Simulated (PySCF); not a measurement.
# From one method to the next for KBr, part 2 of 2

PySCF 2.14.0; each run moves one setting of the base script, with the edits that it forces.

## (6) CASSCF

Run 4 changes step after the SCF: none → casscf; active space: none → 6 electrons in 6 orbitals.

input.py reads:

```python
from pyscf import gto, scf, mcscf

mol = gto.M(
    atom='K 0 0 0; Br 0 0 2.988',
    basis='crenbl',
    ecp={'K': 'crenbl', 'Br': 'crenbl'},
    charge=0,
    spin=0,
    verbose=4,
)
mf = scf.RHF(mol)
mf.kernel()
mc = mcscf.CASSCF(mf, 6, 6)
mc.kernel()
mc.analyze()
mf.dip_moment()
print('orbital energies (hartree):', mf.mo_energy[..., max(0, mol.nelec[1]-3):mol.nelec[0]+3].round(4))
```

Command:

```bash
python input.py
```

Standard output:

```text
[lines on the frontier levels of each cycle are left out]
[... 36 set-up lines left out, the same as in an earlier log ...]
init E= -134.953486861784
cycle= 1 E= -180.991223173402  delta_E=  -46  |g|= 1.53  |ddm|= 6.22
cycle= 2 E= -181.072855588693  delta_E= -0.0816  |g|= 0.265  |ddm|= 0.608
cycle= 3 E= -181.076312167198  delta_E= -0.00346  |g|= 0.063  |ddm|= 0.107
cycle= 4 E= -181.076534341432  delta_E= -0.000222  |g|= 0.00526  |ddm|= 0.0424
cycle= 5 E= -181.076549974487  delta_E= -1.56e-05  |g|= 0.00148  |ddm|= 0.0172
cycle= 6 E= -181.076552103793  delta_E= -2.13e-06  |g|= 0.000353  |ddm|= 0.00618
cycle= 7 E= -181.07655235255  delta_E= -2.49e-07  |g|= 4.81e-05  |ddm|= 0.0021
cycle= 8 E= -181.076552355479  delta_E= -2.93e-09  |g|= 5.55e-06  |ddm|= 0.00019
cycle= 9 E= -181.076552355505  delta_E= -2.51e-11  |g|= 6.76e-07  |ddm|= 3.1e-05
Extra cycle  E= -181.076552355505  delta_E= -5.12e-13  |g|= 1.95e-07  |ddm|= 4.36e-06
converged SCF energy = -181.076552355505

******** <class 'pyscf.mcscf.mc1step.CASSCF'> ********
CAS (3e+3e, 6o), ncore = 10, nvir = 33
max_cycle_macro = 50
max_cycle_micro = 4
conv_tol = 1e-07
conv_tol_grad = None
orbital rotation max_stepsize = 0.02
orbital rotation threshold for CI restart = 0.01
augmented hessian ah_max_cycle = 30
augmented hessian ah_conv_tol = 1e-12
augmented hessian ah_linear dependence = 1e-14
augmented hessian ah_level shift = 1e-08
augmented hessian ah_start_tol = 2.5
augmented hessian ah_start_cycle = 3
augmented hessian ah_grad_trust_region = 3
kf_trust_region = 3
kf_interval = 4
ci_response_space = 4
ci_grad_trust_region = 3
with_dep4 0
natorb = False
canonicalization = True
sorting_mo_energy = False
ao2mo_level = 2
internal_rotation = False
******** <class 'pyscf.fci.direct_spin1.FCISolver'> ********
max. cycles = 50
conv_tol = 1e-08
davidson only = False
linear dependence = 1e-12
level shift = 0.001
max iter space = 12
nroots = 1
pspace_size = 400
spin = None
CASCI E = -181.076822962680  S^2 = 0.0000000
Set conv_tol_grad to 0.000316228
macro iter   1 ( 21 JK    4 micro), CASSCF E = -181.079605692293  dE = -2.78272961e-03  S^2 = 0.0000000
               |grad[o]|=0.00168  |grad[c]|=0.0101  |ddm|=0.0224  |maxRot[o]|=0.303
macro iter   2 ( 21 JK    4 micro), CASSCF E = -181.083664918390  dE = -4.05922610e-03  S^2 = 0.0000000
               |grad[o]|=0.0107  |grad[c]|=0.0108  |ddm|=0.00543  |maxRot[o]|=0.311
macro iter   3 ( 21 JK    4 micro), CASSCF E = -181.087337083233  dE = -3.67216484e-03  S^2 = 0.0000000
               |grad[o]|=0.00938  |grad[c]|=0.00736  |ddm|=0.00355  |maxRot[o]|=0.302
macro iter   4 ( 21 JK    4 micro), CASSCF E = -181.088181102823  dE = -8.44019591e-04  S^2 = 0.0000000
               |grad[o]|=0.00439  |grad[c]|=0.00779  |ddm|=0.00108  |maxRot[o]|=0.153
macro iter   5 ( 12 JK    3 micro), CASSCF E = -181.088415299522  dE = -2.34196699e-04  S^2 = 0.0000000
               |grad[o]|=0.0024  |grad[c]|=0.00573  |ddm|=0.000994  |maxRot[o]|=0.0727
macro iter   6 ( 12 JK    3 micro), CASSCF E = -181.088567790197  dE = -1.52490675e-04  S^2 = 0.0000000
               |grad[o]|=0.00189  |grad[c]|=0.00425  |ddm|=0.00136  |maxRot[o]|=0.0634
macro iter   7 (  7 JK    2 micro), CASSCF E = -181.088658865300  dE = -9.10751025e-05  S^2 = 0.0000000
               |grad[o]|=0.00138  |grad[c]|=0.00389  |ddm|=0.00308  |maxRot[o]|=0.0685
macro iter   8 ( 12 JK    3 micro), CASSCF E = -181.088722835846  dE = -6.39705466e-05  S^2 = 0.0000000
               |grad[o]|=0.00104  |grad[c]|=0.00155  |ddm|=0.00293  |maxRot[o]|=0.108
macro iter   9 ( 21 JK    4 micro), CASSCF E = -181.089206920031  dE = -4.84084185e-04  S^2 = 0.0000000
               |grad[o]|=0.00125  |grad[c]|=0.00388  |ddm|=0.00328  |maxRot[o]|=0.297
macro iter  10 (  7 JK    2 micro), CASSCF E = -181.089311966446  dE = -1.05046415e-04  S^2 = 0.0000000
               |grad[o]|=0.0011  |grad[c]|=0.00236  |ddm|=0.000648  |maxRot[o]|=0.0697
[... 18 lines of further cycles left out ...]
macro iter  20 (  7 JK    2 micro), CASSCF E = -181.099552768415  dE = -3.21470831e-05  S^2 = 0.0000000
               |grad[o]|=0.000765  |grad[c]|=0.00252  |ddm|=0.001  |maxRot[o]|=0.0649
macro iter  21 (  6 JK    2 micro), CASSCF E = -181.099568573470  dE = -1.58050554e-05  S^2 = 0.0000000
               |grad[o]|=0.0004  |grad[c]|=0.00156  |ddm|=0.000805  |maxRot[o]|=0.0481
macro iter  22 ( 15 JK    4 micro), CASSCF E = -181.099577852990  dE = -9.27951990e-06  S^2 = 0.0000000
               |grad[o]|=0.000337  |grad[c]|=0.00187  |ddm|=0.000621  |maxRot[o]|=0.0379
macro iter  23 ( 16 JK    4 micro), CASSCF E = -181.099575783414  dE =  2.06957634e-06  S^2 = 0.0000000
               |grad[o]|=0.000339  |grad[c]|=0.00144  |ddm|=0.000564  |maxRot[o]|=0.0102
macro iter  24 (  9 JK    2 micro), CASSCF E = -181.099578486287  dE = -2.70287327e-06  S^2 = 0.0000000
               |grad[o]|=0.000487  |grad[c]|=0.000521  |ddm|=7.83e-05  |maxRot[o]|=0.0125
macro iter  25 ( 11 JK    4 micro), CASSCF E = -181.099580294439  dE = -1.80815246e-06  S^2 = 0.0000000
               |grad[o]|=0.000286  |grad[c]|=0.000643  |ddm|=0.000244  |maxRot[o]|=0.013
macro iter  26 (  7 JK    2 micro), CASSCF E = -181.099581988215  dE = -1.69377523e-06  S^2 = 0.0000000
               |grad[o]|=0.000266  |grad[c]|=0.000214  |ddm|=0.000166  |maxRot[o]|=0.0163
macro iter  27 (  7 JK    1 micro), CASSCF E = -181.099582502009  dE = -5.13794021e-07  S^2 = 0.0000000
               |grad[o]|=0.000106  |grad[c]|=0.000508  |ddm|=9.15e-05  |maxRot[o]|=0.00999
macro iter  28 (  7 JK    1 micro), CASSCF E = -181.099582617951  dE = -1.15942555e-07  S^2 = 0.0000000
               |grad[o]|=6.18e-05  |grad[c]|=0.000254  |ddm|=6.39e-05  |maxRot[o]|=0.00422
macro iter  29 (  7 JK    1 micro), CASSCF E = -181.099582649611  dE = -3.16600222e-08  S^2 = 0.0000000
               |grad[o]|=3.34e-05  |grad[c]|=0.000133  |ddm|=5.4e-05  |maxRot[o]|=0.00213
1-step CASSCF converged in  29 macro (417 JK  90 micro) steps
CASSCF canonicalization
Density matrix diagonal elements [1.98988772 1.99191228 1.99176325 0.00930828 0.0090699  0.00805858]
CASSCF energy = -181.099582649611
CASCI E = -181.099582649611  E(CI) = -8.17091445378514  S^2 = 0.0000000
Natural occ [1.99193027 1.99178692 1.99024115 0.00989587 0.00810519 0.00804059]
Natural orbital (expansion on meta-Lowdin AOs) in CAS space

WARN: Weak orthogonality for localized orbitals 1.560007078454543e-09

               #1        #2        #3        #4        #5
0 K 3s           0.00000   0.00161   0.00248  -0.01048  -0.00328
0 K 4s          -0.00000  -0.00802   0.30721  -0.45258   0.00278
0 K 5s          -0.00000  -0.03811  -0.10567   0.20712   0.08702
0 K 6s          -0.00000  -0.02226  -0.07794   0.09294   0.05346
0 K 7s           0.00000   0.01555   0.07890  -0.07958  -0.02559
0 K 3px         -0.00247   0.00406  -0.00031   0.00067  -0.00746
0 K 3py          0.00000  -0.00151  -0.02144   0.02958   0.00063
0 K 3pz          0.00021   0.00007  -0.00042   0.00009  -0.00085
0 K 4px         -0.00411   0.00682  -0.00007   0.00107  -0.00982
0 K 4py         -0.00000  -0.00273   0.04076   0.00174   0.01515
0 K 4pz          0.03210   0.01400  -0.00173   0.00220  -0.02396
0 K 5px         -0.01631   0.02682  -0.00344   0.00417  -0.04527
0 K 5py          0.00000   0.02104   0.13618  -0.20800  -0.01525
0 K 5pz          0.01571   0.00683  -0.00095   0.00111  -0.01280
0 K 6px          0.00840  -0.01377   0.00180  -0.00228   0.02624
0 K 6py          0.00000   0.01259   0.06690  -0.12187  -0.00929
0 K 6pz         -0.01260  -0.00551   0.00075  -0.00078   0.00766
1 Br 4s         -0.00000  -0.36212   0.27590  -0.00217   0.06482
1 Br 5s         -0.00000  -0.08535   0.04193  -0.22745   0.40419
1 Br 6s         -0.00000  -0.25006   0.18117   0.23585  -0.23166
1 Br 4px        -0.00000  -0.01320  -0.03926  -0.06623  -0.01926
1 Br 4py         0.19948   0.08729  -0.01117  -0.01290   0.11303
1 Br 4pz         0.10273  -0.16950   0.02170   0.02504  -0.21948
1 Br 5px         0.00000   0.03442   0.12773   0.73972   0.26179
1 Br 5py         0.86217   0.37743  -0.04825  -0.00028   0.00396
1 Br 5pz        -0.44403   0.73293  -0.09369  -0.00053   0.00763
1 Br 6px         0.00000   0.26901   0.84607   0.09667  -0.01243
1 Br 6py        -0.06880  -0.03024   0.00384  -0.03947   0.36379
1 Br 6pz         0.03546  -0.05877   0.00748  -0.07665   0.70651
1 Br 3dxy        0.01895   0.01781   0.00111   0.00001   0.00022
1 Br 3dyz        0.00789   0.00009   0.02051   0.00020   0.00084
1 Br 3dz^2      -0.00000  -0.01967  -0.01682   0.00065  -0.00006
1 Br 3dxz       -0.01533   0.00005   0.01056   0.00010   0.00043
1 Br 3dx2-y2     0.02656  -0.01271  -0.00079  -0.00001  -0.00015
1 Br 4dxy        0.00006   0.00006   0.00001   0.00027   0.01238
1 Br 4dyz        0.00040  -0.00061   0.00016   0.01411  -0.00077
1 Br 4dz^2      -0.00000  -0.00026  -0.00072  -0.01153  -0.01392
1 Br 4dxz       -0.00077  -0.00031   0.00008   0.00727  -0.00040
1 Br 4dx2-y2     0.00009  -0.00004  -0.00000  -0.00019  -0.00883
1 Br 5dxy       -0.00003  -0.00003  -0.00001  -0.00029  -0.01336
1 Br 5dyz       -0.00042   0.00066  -0.00013  -0.01523   0.00083
1 Br 5dz^2       0.00000   0.00024   0.00079   0.01235   0.01500
1 Br 5dxz        0.00081   0.00034  -0.00007  -0.00785   0.00043
1 Br 5dx2-y2    -0.00004   0.00002   0.00000   0.00021   0.00953
1 Br 6dxy        0.00016   0.00014   0.00001   0.00039   0.01822
1 Br 6dyz        0.00061  -0.00089   0.00030   0.02076  -0.00115
1 Br 6dz^2      -0.00000  -0.00046  -0.00136  -0.01650  -0.02042
1 Br 6dxz       -0.00118  -0.00046   0.00016   0.01069  -0.00060
1 Br 6dx2-y2     0.00022  -0.00010  -0.00001  -0.00028  -0.01300
               #6
0 K 3s           0.00000
0 K 4s          -0.00000
0 K 5s          -0.00000
0 K 6s          -0.00000
0 K 7s           0.00000
0 K 3px         -0.00496
0 K 3py         -0.00000
0 K 3pz          0.00205
0 K 4px         -0.00600
0 K 4py         -0.00000
0 K 4pz          0.06056
0 K 5px         -0.03048
0 K 5py          0.00000
0 K 5pz          0.03313
0 K 6px          0.01786
0 K 6py          0.00000
0 K 6pz         -0.01883
1 Br 4s         -0.00000
1 Br 5s         -0.00000
1 Br 6s          0.00000
1 Br 4px         0.00000
1 Br 4py        -0.26010
1 Br 4pz        -0.13395
1 Br 5px        -0.00000
1 Br 5py        -0.01040
1 Br 5pz         0.00532
1 Br 6px         0.00000
1 Br 6py        -0.84581
1 Br 6pz         0.43563
1 Br 3dxy       -0.00022
1 Br 3dyz        0.00042
1 Br 3dz^2      -0.00000
1 Br 3dxz       -0.00082
1 Br 3dx2-y2    -0.00031
1 Br 4dxy       -0.01255
1 Br 4dyz       -0.00558
1 Br 4dz^2       0.00000
1 Br 4dxz        0.01085
1 Br 4dx2-y2    -0.01760
1 Br 5dxy        0.01355
1 Br 5dyz        0.00603
1 Br 5dz^2      -0.00000
1 Br 5dxz       -0.01171
1 Br 5dx2-y2     0.01899
1 Br 6dxy       -0.01849
1 Br 6dyz       -0.00825
1 Br 6dz^2       0.00000
1 Br 6dxz        0.01601
1 Br 6dx2-y2    -0.02591
<mo_coeff-mcscf|mo_coeff-hf>  1      1        0.74482277
<mo_coeff-mcscf|mo_coeff-hf>  1      3        0.58366069
<mo_coeff-mcscf|mo_coeff-hf>  2      2        0.92286446
<mo_coeff-mcscf|mo_coeff-hf>  3      3        0.74997509
<mo_coeff-mcscf|mo_coeff-hf>  3      4       -0.53610593
<mo_coeff-mcscf|mo_coeff-hf>  4      1       -0.55349434
<mo_coeff-mcscf|mo_coeff-hf>  4      4        0.78040298
<mo_coeff-mcscf|mo_coeff-hf>  5      5        0.92804426
<mo_coeff-mcscf|mo_coeff-hf>  6      6        0.99999938
<mo_coeff-mcscf|mo_coeff-hf>  7      7        0.88678896
<mo_coeff-mcscf|mo_coeff-hf>  7      8        0.46193126
<mo_coeff-mcscf|mo_coeff-hf>  8      7       -0.46198154
<mo_coeff-mcscf|mo_coeff-hf>  8      8        0.88688537
<mo_coeff-mcscf|mo_coeff-hf>  9      9        0.99540400
<mo_coeff-mcscf|mo_coeff-hf>  10     10       0.79727404
<mo_coeff-mcscf|mo_coeff-hf>  10     13      -0.51570140
<mo_coeff-mcscf|mo_coeff-hf>  11     11       0.91265678
<mo_coeff-mcscf|mo_coeff-hf>  12     12       0.99928112
<mo_coeff-mcscf|mo_coeff-hf>  13     10       0.44620208
<mo_coeff-mcscf|mo_coeff-hf>  13     13       0.85319100
<mo_coeff-mcscf|mo_coeff-hf>  14     18       0.43727400
<mo_coeff-mcscf|mo_coeff-hf>  14     19      -0.46952501
<mo_coeff-mcscf|mo_coeff-hf>  14     20      -0.40104650
<mo_coeff-mcscf|mo_coeff-hf>  14     22      -0.53662726
<mo_coeff-mcscf|mo_coeff-hf>  15     21      -0.67301350
<mo_coeff-mcscf|mo_coeff-hf>  16     19      -0.62395705
<mo_coeff-mcscf|mo_coeff-hf>  16     20       0.73074836
<mo_coeff-mcscf|mo_coeff-hf>  17     14       0.80413134
<mo_coeff-mcscf|mo_coeff-hf>  17     15      -0.57966842
<mo_coeff-mcscf|mo_coeff-hf>  18     14       0.47318094
<mo_coeff-mcscf|mo_coeff-hf>  18     15       0.73922042
<mo_coeff-mcscf|mo_coeff-hf>  19     17       0.97275049
<mo_coeff-mcscf|mo_coeff-hf>  20     16      -0.96235687
<mo_coeff-mcscf|mo_coeff-hf>  21     18       0.72512473
<mo_coeff-mcscf|mo_coeff-hf>  21     21       0.55095562
<mo_coeff-mcscf|mo_coeff-hf>  22     22      -0.76324081
<mo_coeff-mcscf|mo_coeff-hf>  23     23       0.99356131
<mo_coeff-mcscf|mo_coeff-hf>  24     24       0.90911687
<mo_coeff-mcscf|mo_coeff-hf>  24     25       0.41652050
<mo_coeff-mcscf|mo_coeff-hf>  25     24      -0.41652024
<mo_coeff-mcscf|mo_coeff-hf>  25     25       0.90911630
<mo_coeff-mcscf|mo_coeff-hf>  26     26       0.99999218
<mo_coeff-mcscf|mo_coeff-hf>  27     27      -0.49602161
<mo_coeff-mcscf|mo_coeff-hf>  27     29       0.72093840
<mo_coeff-mcscf|mo_coeff-hf>  28     28      -0.57415739
<mo_coeff-mcscf|mo_coeff-hf>  28     31       0.61571717
<mo_coeff-mcscf|mo_coeff-hf>  29     28       0.55809066
<mo_coeff-mcscf|mo_coeff-hf>  29     30      -0.55971125
<mo_coeff-mcscf|mo_coeff-hf>  30     27       0.65837237
<mo_coeff-mcscf|mo_coeff-hf>  30     28      -0.45181448
<mo_coeff-mcscf|mo_coeff-hf>  30     29       0.54430321
<mo_coeff-mcscf|mo_coeff-hf>  31     30       0.62774235
<mo_coeff-mcscf|mo_coeff-hf>  31     31       0.67979385
<mo_coeff-mcscf|mo_coeff-hf>  32     32       0.96037234
<mo_coeff-mcscf|mo_coeff-hf>  33     33       0.96031370
<mo_coeff-mcscf|mo_coeff-hf>  34     34       0.99979778
<mo_coeff-mcscf|mo_coeff-hf>  35     36       0.94981893
<mo_coeff-mcscf|mo_coeff-hf>  36     35       0.95530949
<mo_coeff-mcscf|mo_coeff-hf>  37     37       0.99258391
<mo_coeff-mcscf|mo_coeff-hf>  38     38       0.80247023
<mo_coeff-mcscf|mo_coeff-hf>  38     39       0.59529760
<mo_coeff-mcscf|mo_coeff-hf>  39     38      -0.59524919
<mo_coeff-mcscf|mo_coeff-hf>  39     39       0.80240503
<mo_coeff-mcscf|mo_coeff-hf>  40     40       0.99999705
<mo_coeff-mcscf|mo_coeff-hf>  41     41       1.00000000
<mo_coeff-mcscf|mo_coeff-hf>  42     42       0.79861701
<mo_coeff-mcscf|mo_coeff-hf>  42     43       0.60183958
<mo_coeff-mcscf|mo_coeff-hf>  43     42      -0.60183958
<mo_coeff-mcscf|mo_coeff-hf>  43     43       0.79861701
<mo_coeff-mcscf|mo_coeff-hf>  44     44       1.00000000
<mo_coeff-mcscf|mo_coeff-hf>  45     45       0.93989617
<mo_coeff-mcscf|mo_coeff-hf>  46     46       0.93989008
<mo_coeff-mcscf|mo_coeff-hf>  47     47       0.99999692
<mo_coeff-mcscf|mo_coeff-hf>  48     48       0.66450325
<mo_coeff-mcscf|mo_coeff-hf>  48     49       0.74728478
<mo_coeff-mcscf|mo_coeff-hf>  49     48       0.74727784
<mo_coeff-mcscf|mo_coeff-hf>  49     49      -0.66449706
** Largest CI components **
  [alpha occ-orbitals] [beta occ-orbitals]            CI coefficient
  [0 1 2]              [0 1 2]                         0.993291133331

WARN: Weak orthogonality for localized orbitals 1.560007078454543e-09

 ** Mulliken pop on meta-lowdin orthogonal AOs  **
 ** Mulliken pop  **
pop of  0 K 3s            1.52515
pop of  0 K 4s            0.20252
pop of  0 K 5s            0.03376
pop of  0 K 6s            0.12015
pop of  0 K 7s            0.37500
pop of  0 K 3px           0.13032
pop of  0 K 3py           0.13186
pop of  0 K 3pz           1.88426
pop of  0 K 4px           1.86548
pop of  0 K 4py           1.85841
pop of  0 K 4pz           0.04608
pop of  0 K 5px           0.00268
pop of  0 K 5py           0.03882
pop of  0 K 5pz           0.05385
pop of  0 K 6px           0.00430
pop of  0 K 6py           0.01244
pop of  0 K 6pz           0.01946
pop of  1 Br 4s           1.27378
pop of  1 Br 5s           0.06708
pop of  1 Br 6s           0.59750
pop of  1 Br 4px          0.00461
pop of  1 Br 4py          0.10112
pop of  1 Br 4pz          0.10117
pop of  1 Br 5px          0.04315
pop of  1 Br 5py          1.87638
pop of  1 Br 5pz          1.87789
pop of  1 Br 6px          1.71614
pop of  1 Br 6py          0.01874
pop of  1 Br 6pz          0.01789
pop of  1 Br 3dxy         1.99996
pop of  1 Br 3dyz         1.99996
pop of  1 Br 3dz^2        1.99992
pop of  1 Br 3dxz         1.99996
pop of  1 Br 3dx2-y2      1.99996
pop of  1 Br 4dxy         0.00001
pop of  1 Br 4dyz         0.00001
pop of  1 Br 4dz^2        0.00001
pop of  1 Br 4dxz         0.00001
pop of  1 Br 4dx2-y2      0.00001
pop of  1 Br 5dxy         0.00003
pop of  1 Br 5dyz         0.00003
pop of  1 Br 5dz^2        0.00003
pop of  1 Br 5dxz         0.00003
pop of  1 Br 5dx2-y2      0.00003
pop of  1 Br 6dxy         0.00001
pop of  1 Br 6dyz         0.00001
pop of  1 Br 6dz^2        0.00001
pop of  1 Br 6dxz         0.00001
pop of  1 Br 6dx2-y2      0.00001
 ** Mulliken atomic charges  **
charge of    0K =      0.69546
charge of    1Br =     -0.69546
Mulliken spin population analysis on meta-Lowdin AOs:

WARN: Weak orthogonality for localized orbitals 1.560007078454543e-09

 ** Mulliken pop on meta-lowdin orthogonal AOs  **
 ** Mulliken pop  **
pop of  0 K 3s           -0.00000
pop of  0 K 4s           -0.00000
pop of  0 K 5s            0.00000
pop of  0 K 6s            0.00000
pop of  0 K 7s           -0.00000
pop of  0 K 3px           0.00000
pop of  0 K 3py          -0.00000
pop of  0 K 3pz          -0.00000
pop of  0 K 4px           0.00000
pop of  0 K 4py           0.00000
pop of  0 K 4pz           0.00000
pop of  0 K 5px          -0.00000
pop of  0 K 5py           0.00000
pop of  0 K 5pz           0.00000
pop of  0 K 6px           0.00000
pop of  0 K 6py           0.00000
pop of  0 K 6pz          -0.00000
pop of  1 Br 4s           0.00000
pop of  1 Br 5s          -0.00000
pop of  1 Br 6s           0.00000
pop of  1 Br 4px         -0.00000
pop of  1 Br 4py          0.00000
pop of  1 Br 4pz          0.00000
pop of  1 Br 5px         -0.00000
pop of  1 Br 5py          0.00000
pop of  1 Br 5pz          0.00000
pop of  1 Br 6px          0.00000
pop of  1 Br 6py         -0.00000
pop of  1 Br 6pz         -0.00000
pop of  1 Br 3dxy         0.00000
pop of  1 Br 3dyz        -0.00000
pop of  1 Br 3dz^2        0.00000
pop of  1 Br 3dxz        -0.00000
pop of  1 Br 3dx2-y2      0.00000
pop of  1 Br 4dxy         0.00000
pop of  1 Br 4dyz        -0.00000
pop of  1 Br 4dz^2       -0.00000
pop of  1 Br 4dxz        -0.00000
pop of  1 Br 4dx2-y2      0.00000
pop of  1 Br 5dxy        -0.00000
pop of  1 Br 5dyz        -0.00000
pop of  1 Br 5dz^2       -0.00000
pop of  1 Br 5dxz        -0.00000
pop of  1 Br 5dx2-y2     -0.00000
pop of  1 Br 6dxy         0.00000
pop of  1 Br 6dyz        -0.00000
pop of  1 Br 6dz^2       -0.00000
pop of  1 Br 6dxz        -0.00000
pop of  1 Br 6dx2-y2      0.00000
 ** Mulliken atomic charges  **
charge of    0K =      9.00000
charge of    1Br =     17.00000
spop of 0 K 3s         -0.00000
spop of 0 K 4s         -0.00000
spop of 0 K 5s          0.00000
spop of 0 K 6s          0.00000
spop of 0 K 7s         -0.00000
spop of 0 K 3px         0.00000
spop of 0 K 3py        -0.00000
spop of 0 K 3pz        -0.00000
spop of 0 K 4px         0.00000
spop of 0 K 4py         0.00000
spop of 0 K 4pz         0.00000
spop of 0 K 5px        -0.00000
spop of 0 K 5py         0.00000
spop of 0 K 5pz         0.00000
spop of 0 K 6px         0.00000
spop of 0 K 6py         0.00000
spop of 0 K 6pz        -0.00000
spop of 1 Br 4s         0.00000
spop of 1 Br 5s        -0.00000
spop of 1 Br 6s         0.00000
spop of 1 Br 4px       -0.00000
spop of 1 Br 4py        0.00000
spop of 1 Br 4pz        0.00000
spop of 1 Br 5px       -0.00000
spop of 1 Br 5py        0.00000
spop of 1 Br 5pz        0.00000
spop of 1 Br 6px        0.00000
spop of 1 Br 6py       -0.00000
spop of 1 Br 6pz       -0.00000
spop of 1 Br 3dxy       0.00000
spop of 1 Br 3dyz      -0.00000
spop of 1 Br 3dz^2      0.00000
spop of 1 Br 3dxz      -0.00000
spop of 1 Br 3dx2-y2    0.00000
spop of 1 Br 4dxy       0.00000
spop of 1 Br 4dyz      -0.00000
spop of 1 Br 4dz^2     -0.00000
spop of 1 Br 4dxz      -0.00000
spop of 1 Br 4dx2-y2    0.00000
spop of 1 Br 5dxy      -0.00000
spop of 1 Br 5dyz      -0.00000
spop of 1 Br 5dz^2     -0.00000
spop of 1 Br 5dxz      -0.00000
spop of 1 Br 5dx2-y2   -0.00000
spop of 1 Br 6dxy       0.00000
spop of 1 Br 6dyz      -0.00000
spop of 1 Br 6dz^2     -0.00000
spop of 1 Br 6dxz      -0.00000
spop of 1 Br 6dx2-y2    0.00000
Mulliken atomic spins:
spin of  0K =      0.00000
spin of  1Br =      0.00000
Dipole moment(X, Y, Z, Debye): -0.00000,  0.00000, -13.32636
orbital energies (hartree): [-2.921e-01 -2.838e-01 -2.838e-01  2.000e-04  8.140e-02  5.870e-01]
```

Wall time 14 s (1 thread, shared host).

Result: E(SCF) = -181.076552 Eh (no change), 9 cycles, E(CAS) − E(SCF) = -0.02303 Eh, μ = 13.33 D (of the SCF density).

Natural occupations of the active orbitals: 1.99, 1.99, 1.99, 0.01, 0.01, 0.01. All lie within 0.1 of a whole number.

## (7) All runs together

This closing draws on all 2 parts.

```
                run  E(SCF) (hartree)  from base (eV)  cycles  gap (eV)  SCF dipole (D)                 after the SCF
               base       -181.076552               0       9      7.73           13.33                           n/a
        o3lyp (RKS)       -184.619326  not comparable       9      2.30           11.94                           n/a
                UHF       -181.076552          0.0000       9      7.73           13.33                           n/a
population analysis       -181.076552          0.0000       9      7.73           13.33                           n/a
             CASSCF       -181.076552          0.0000       9      7.73           13.33  CASSCF correlation -0.627 eV
```

Wall time on 1 thread, shared host, start-up included: base 0.87 s; o3lyp (RKS) 1.9 s; UHF 0.89 s; population analysis 0.83 s; CASSCF 14 s.

With UHF the SCF ends at the base energy. Total energies of different functionals can't be compared with each other; differences within one functional can. The dearest run is “CASSCF”, at 14 s against 0.87 s.
